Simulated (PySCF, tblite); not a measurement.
# C4H3ClSe+ (doublet): geometry, infrared bands and EPR parameters

Aim: predict the infrared bands and EPR parameters of C4H3ClSe+ (doublet) (`Cl[C+]1[CH]C=C[Se]1`).

Computed with tblite 0.8.0 and PySCF 2.14.0, with density-fitted response routines of our own, on a single molecule in the gas phase. Atoms count from 0, in the outputs and in this text.

## 1. The starting structure

9 atoms, charge 1, multiplicity 2; geometry from: force field or distance geometry start.

Bonds of the start (Å): Cl0–C1 1.77, C1–C2 1.47, C2–C3 1.44, C3–C4 1.32, C4–Se5 1.96, Se5–C1 1.96, C2–H6 1.10, C3–H7 1.12, C4–H8 1.08.

## 2. Geometry optimisation with GFN2-xTB

What the job is given:

```
{"job": {"kind": "relax", "xc": "GFN2-xTB", "basis": "xTB"}, "charge": 1, "multiplicity": 2}
Cl     3.060900     0.468600     0.791400
C      1.376900     0.395100     0.258800
C      0.607500    -0.730500    -0.285700
C     -0.818100    -0.637200    -0.127400
C     -1.360200     0.524400     0.187900
Se     0.069300     1.857000     0.298800
H      0.975300    -1.082200    -1.265300
H     -1.492600    -1.529300    -0.222600
H     -2.405300     0.740000     0.338900
```

The run is started by

```sh
> OMP_NUM_THREADS=1 python probes_run.py task.json out
```

The driver reads the jobs from task.json and runs them one after another.

Standard output:

```text
step      E/eV     max force
  0    -469.08802    2.591
  1    -469.33334    2.062
  2    -469.54935    1.494
  3    -469.69001    1.272
  4    -469.81054    1.153
  5    -469.93315    1.267
  6    -470.03985    1.286
  7    -470.16221    1.740
  8    -470.27902    1.457
  9    -470.37638    1.052
 10    -470.42957    0.718
 11    -470.47045    0.579
 12    -470.50179    0.611
 13    -470.52793    0.497
 14    -470.54845    0.431
 15    -470.56700    0.432
 16    -470.58353    0.392
 17    -470.59929    0.376
 18    -470.61282    0.336
 19    -470.62341    0.337
 20    -470.63062    0.232
 21    -470.63536    0.223
 22    -470.63831    0.170
 23    -470.64016    0.115
 24    -470.64118    0.078
 25    -470.64170    0.057
 26    -470.64205    0.058
 27    -470.64234    0.055
 28    -470.64256    0.039
 29    -470.64269    0.028
 30    -470.64278    0.026
 31    -470.64287    0.027
 32    -470.64297    0.033
 33    -470.64307    0.029
 34    -470.64314    0.018
 35    -470.64317    0.016
 36    -470.64320    0.015
 37    -470.64322    0.012
 38    -470.64324    0.009
```

The steps of the relaxation: (not every step is listed)

```
step  energy from step 0 (eV)  largest force (eV/Å)
   0                   0.0000                2.5910
   1                  -0.2453                2.0619
   2                  -0.4613                1.4943
   3                  -0.6020                1.2720
   4                  -0.7225                1.1531
   5                  -0.8451                1.2666
   6                  -0.9518                1.2856
   7                  -1.0742                1.7399
   8                  -1.1910                1.4573
  10                  -1.3416                0.7177
  12                  -1.4138                0.6111
  14                  -1.4604                0.4313
  16                  -1.4955                0.3924
  18                  -1.5248                0.3358
  20                  -1.5426                0.2317
  22                  -1.5503                0.1704
  24                  -1.5532                0.0777
  26                  -1.5540                0.0578
  28                  -1.5545                0.0392
  30                  -1.5548                0.0256
  32                  -1.5550                0.0334
  33                  -1.5551                0.0288
  34                  -1.5551                0.0179
  35                  -1.5552                0.0157
  36                  -1.5552                0.0146
  37                  -1.5552                0.0116
  38                  -1.5552                0.0093
```

Distances of close pairs at the start and the end, largest changes first:

```
  bond  before (Å)  after (Å)  change (Å)
C4–Se5       1.957      1.806      -0.151
Cl0–C1       1.768      1.656      -0.112
 C1–C2       1.468      1.378      -0.090
 C3–C4       1.320      1.395      +0.075
 C3–H7       1.122      1.079      -0.044
 C2–C3       1.437      1.394      -0.043
 C2–H6       1.104      1.078      -0.026
C1–Se5       1.962      1.967      +0.006
```

The final coordinates are the input of the step that follows.

## 3. Harmonic vibrations with GFN2-xTB

What the job is given:

```
{"job": {"kind": "ir", "xc": "GFN2-xTB", "basis": "xTB"}, "charge": 1, "multiplicity": 2}
Cl     2.900512     0.650946     0.286031
C      1.266720     0.405260     0.175922
C      0.600889    -0.698634    -0.309868
C     -0.788423    -0.593843    -0.264705
C     -1.286178     0.600112     0.258777
Se    -0.013637     1.773474     0.775055
H      1.114975    -1.565987    -0.690498
H     -1.442289    -1.378969    -0.609965
H     -2.339010     0.813634     0.354070
```

Standard output:

```text
mode    cm-1     km/mol
  1     159.4      1.06
  2     192.1      0.04
  3     358.8      0.83
  4     362.2      5.58
  5     445.0      8.74
  6     480.3      0.92
  7     629.8     10.25
  8     743.4     41.57
  9     761.6      6.15
 10     813.8     13.92
 11     863.1      0.49
 12     895.1     12.72
 13    1055.9      5.44
 14    1091.1      2.84
 15    1157.4      0.30
 16    1230.3     34.80
 17    1351.2     94.74
 18    1404.8     36.38
 19    3091.4     11.47
 20    3103.7     19.51
 21    3113.3     44.72
```

The strongest bands and the atoms that carry them (share of the mass-weighted mode):

```
cm⁻¹  km/mol                               atoms
 743    41.6           H8 66 %, C4 12 %, H7 12 %
 814    13.9           H6 45 %, H7 19 %, H8 13 %
 895    12.7                    C1 50 %, C2 24 %
1230    34.8  C4 31 %, C1 29 %, C3 19 %, C2 12 %
1351    94.7                    C2 48 %, C3 29 %
1405    36.4  C3 40 %, C1 20 %, C2 19 %, C4 10 %
3104    19.5                    H7 49 %, H6 36 %
3113    44.7                    H6 55 %, H7 34 %
```

## 4. g tensor and hyperfine couplings: B3LYP/def2-TZVP-core+pcH-1

The job, as its differences from that of step 3:

```diff
@@ -1,2 +1,2 @@
-{"job": {"kind": "ir", "xc": "GFN2-xTB", "basis": "xTB"}, "charge": 1, "multiplicity": 2}
+{"job": {"kind": "epr", "basis": "pcH-1"}, "charge": 1, "multiplicity": 2}
 Cl     2.900512     0.650946     0.286031
```

With the program's defaults for keys left out, this is: UKS B3LYP, def2-TZVP-core on Se, pcH-1 on C Cl H, non-relativistic, mean-field spin-orbit, GIAO.

Standard output:

```text
UKS, coarse grid
  cycle   1  E = -3015.62788362  |g| = 1.49e+00
  cycle   2  E = -3015.48738963  |g| = 8.71e-01
  cycle   3  E = -3015.44893520  |g| = 7.11e-01
  cycle   4  E = -3015.68077860  |g| = 2.21e-01
  cycle   5  E = -3015.70649173  |g| = 5.52e-02
  cycle   6  E = -3015.70801921  |g| = 2.20e-02
  cycle   7  E = -3015.70832546  |g| = 3.50e-03
  cycle   8  E = -3015.70836786  |g| = 2.43e-03
  cycle   9  E = -3015.70839164  |g| = 2.61e-03
  cycle  10  E = -3015.70840024  |g| = 8.48e-04
UKS, final grid
  cycle   1  E = -3015.70839619  |g| = 6.89e-04
  cycle   2  E = -3015.70839706  |g| = 8.21e-04
  cycle   3  E = -3015.70839756  |g| = 3.92e-04
  cycle   4  E = -3015.70839801  |g| = 2.63e-04
  cycle   5  E = -3015.70839832  |g| = 1.39e-04
  cycle   6  E = -3015.70839834  |g| = 5.31e-05
  cycle   7  E = -3015.70839834  |g| = 1.92e-05
E = -3015.70839834 Eh   <S^2> = 0.7584 (exact 0.7500)
g shifts (ppm)      1          2          3
  rmc          -185       -185       -185
  gc             45         -3         41
  oz_so       -7961      -1224      19392
  total       -8099      -1412      19250
hyperfine (MHz)  atom isotope    a_iso     a_fc   dipolar eigenvalues
    0  35Cl       7.84       8.19    -37.62    -33.29     70.91
    1   13C      39.91      40.74    -33.97    -32.39     66.36
    2   13C     -13.88     -13.83     -0.76      0.28      0.47
    3   13C       4.68       4.90    -15.45    -14.33     29.78
    4   13C      26.55      25.72    -28.37    -28.25     56.62
    5  77Se      10.95      12.64    -38.08    -25.26     63.34
    6    1H      -1.11      -1.08     -3.34     -2.16      5.50
    7    1H     -13.59     -13.60     -8.61     -2.75     11.36
    8    1H     -24.00     -24.16    -13.97     -2.73     16.69
```

Wall time 1.8 min (1 thread of Arm Neoverse V2, shared host); peak memory 1.1 GiB.

Principal g values 1.99422, 2.00091, 2.02157; g(iso) = 2.00557, against 2.00232 for a free electron.

Hyperfine couplings, nucleus by nucleus at this fixed geometry (no averaging over rotations):

```
nuclei  isotope  a(iso) (MHz)  a(iso) (G, at g = 2.0023)  largest dipolar term (MHz)
    C1      13C          39.9                       14.2                        66.4
    C4      13C          26.5                        9.5                        56.6
    H8       1H         -24.0                       -8.6                        16.7
    C2      13C         -13.9                       -5.0                        -0.8
    H7       1H         -13.6                       -4.8                        11.4
   Se5     77Se          11.0                        3.9                        63.3
   Cl0     35Cl           7.8                        2.8                        70.9
    C3      13C           4.7                        1.7                        29.8
    H6       1H          -1.1                       -0.4                         5.5
```

Mulliken spin populations:

```
atom  value (e)
 Cl0       0.17
  C1       0.37
  C2      -0.03
  C3       0.16
  C4       0.34
 Se5       0.01
  H6       0.00
  H7      -0.01
  H8      -0.01
```

In first order the couplings over 0.8 MHz of 1H, 35Cl give 32 distinct lines over 22.2 G.

The fields below are evaluated on a grid from the run's orbitals.

ELF in a plane through or near 9 of the atoms.

Values, 10 rows by 14 columns:
```
0.00 0.00 0.00 0.00 0.00 0.00 0.00 0.01 0.00 0.00 0.00 0.00 0.00 0.00
0.00 0.00 0.00 0.00 0.00 0.10 0.64 0.76 0.39 0.01 0.00 0.00 0.00 0.00
0.00 0.00 0.08 0.32 0.03 0.24 0.75 0.38 0.61 0.02 0.00 0.00 0.00 0.00
0.00 0.04 0.61 0.92 0.69 0.31 0.30 0.55 0.70 0.55 0.95 0.38 0.00 0.00
0.00 0.09 0.73 0.80 0.60 0.16 0.78 0.33 0.20 0.85 1.00 0.81 0.00 0.00
0.00 0.09 0.72 0.89 0.38 0.76 0.53 0.69 0.43 0.31 0.07 0.01 0.00 0.00
0.00 0.00 0.16 0.17 0.02 0.88 0.46 0.74 0.81 0.97 0.09 0.00 0.00 0.00
0.00 0.00 0.00 0.00 0.36 1.00 0.97 0.02 0.86 0.99 0.17 0.00 0.00 0.00
0.00 0.00 0.00 0.00 0.00 0.23 0.10 0.00 0.01 0.02 0.00 0.00 0.00 0.00
0.00 0.00 0.00 0.00 0.00 0.00 0.00 0.00 0.00 0.00 0.00 0.00 0.00 0.00
```
The map spans 11.0 Å across and 9.1 Å up, centred on the molecule. Atoms in the plane (x, y in Å): Cl0 (-2.9, 0.7), C1 (-1.3, 0.4), C2 (-0.6, -0.8), C3 (0.8, -0.6), C4 (1.3, 0.7), Se5 (0.0, 1.9), H6 (-1.1, -1.7), H7 (1.4, -1.5), H8 (2.3, 0.9).

log10 of the density (e/Å³) in the same plane.

Ten even steps from '0' (-4.0) to '9' (2.4):
```
0000000000011111100000000000
0000000000122222210000000000
0000000011233443321000000000
0000112222344554432100000000
0011233333455665543211000000
0022344443456886543322100000
0123456654556886655443210000
0134566665566666666654310000
0234569966666556696654310000
0234567766876556666544310000
0123455555666666665433200000
0122344444569669865432100000
0012233334566666665432000000
0000122234666555565432000000
0000001134555434444321000000
0000000123333322333210000000
0000000011222211111100000000
0000000000111000000000000000
0000000000000000000000000000
0000000000000000000000000000
```
The map spans 11.0 Å across and 9.1 Å up, centred on the molecule. Atoms in the plane (x, y in Å): Cl0 (-2.9, 0.7), C1 (-1.3, 0.4), C2 (-0.6, -0.8), C3 (0.8, -0.6), C4 (1.3, 0.7), Se5 (0.0, 1.9), H6 (-1.1, -1.7), H7 (1.4, -1.5), H8 (2.3, 0.9).

On the surface of density 0.002 e/bohr³ the electrostatic potential runs from 4.02 V near Cl0 to 5.89 V near Se5.

The spin density lies nearest to C1, C4 about 27 % each; Cl0 17 %; C3 13 %; Se5 7 %.

## 5. Outcome

| quantity | value |
| --- | --- |
| strongest single infrared mode (GFN2-xTB) | 1351 cm⁻¹, 95 km/mol |
| zero-point energy (GFN2-xTB) | 33.3 kcal/mol |
| g(iso) (B3LYP) | 2.00557 |
| ⟨S²⟩ | 0.758 (exact 0.75) |
| largest a(iso) | 13C on C1, 39.9 MHz |

In words: The optimisation took 38 steps and gained 1.555 eV; among the close pairs (by a distance rule), C4–Se5 changed most, from 1.957 to 1.806 Å. No mode is imaginary among the 21: a minimum at this level. The strongest single mode, at 1351 cm⁻¹, moves mainly C2 and C3. Unscaled tight-binding wavenumbers are off by several per cent, some by more. Its intensities can rank the bands wrongly. The largest spin populations lie on C1 (0.37 e), C4 (0.34 e). The isotropic g lies 3.2 ppt above the free-electron value. The hyperfine terms hold no scalar relativity, which the heavier nuclei need. The conformer search found further structures of the same energy, which may be mirror or relabelled copies of this one.
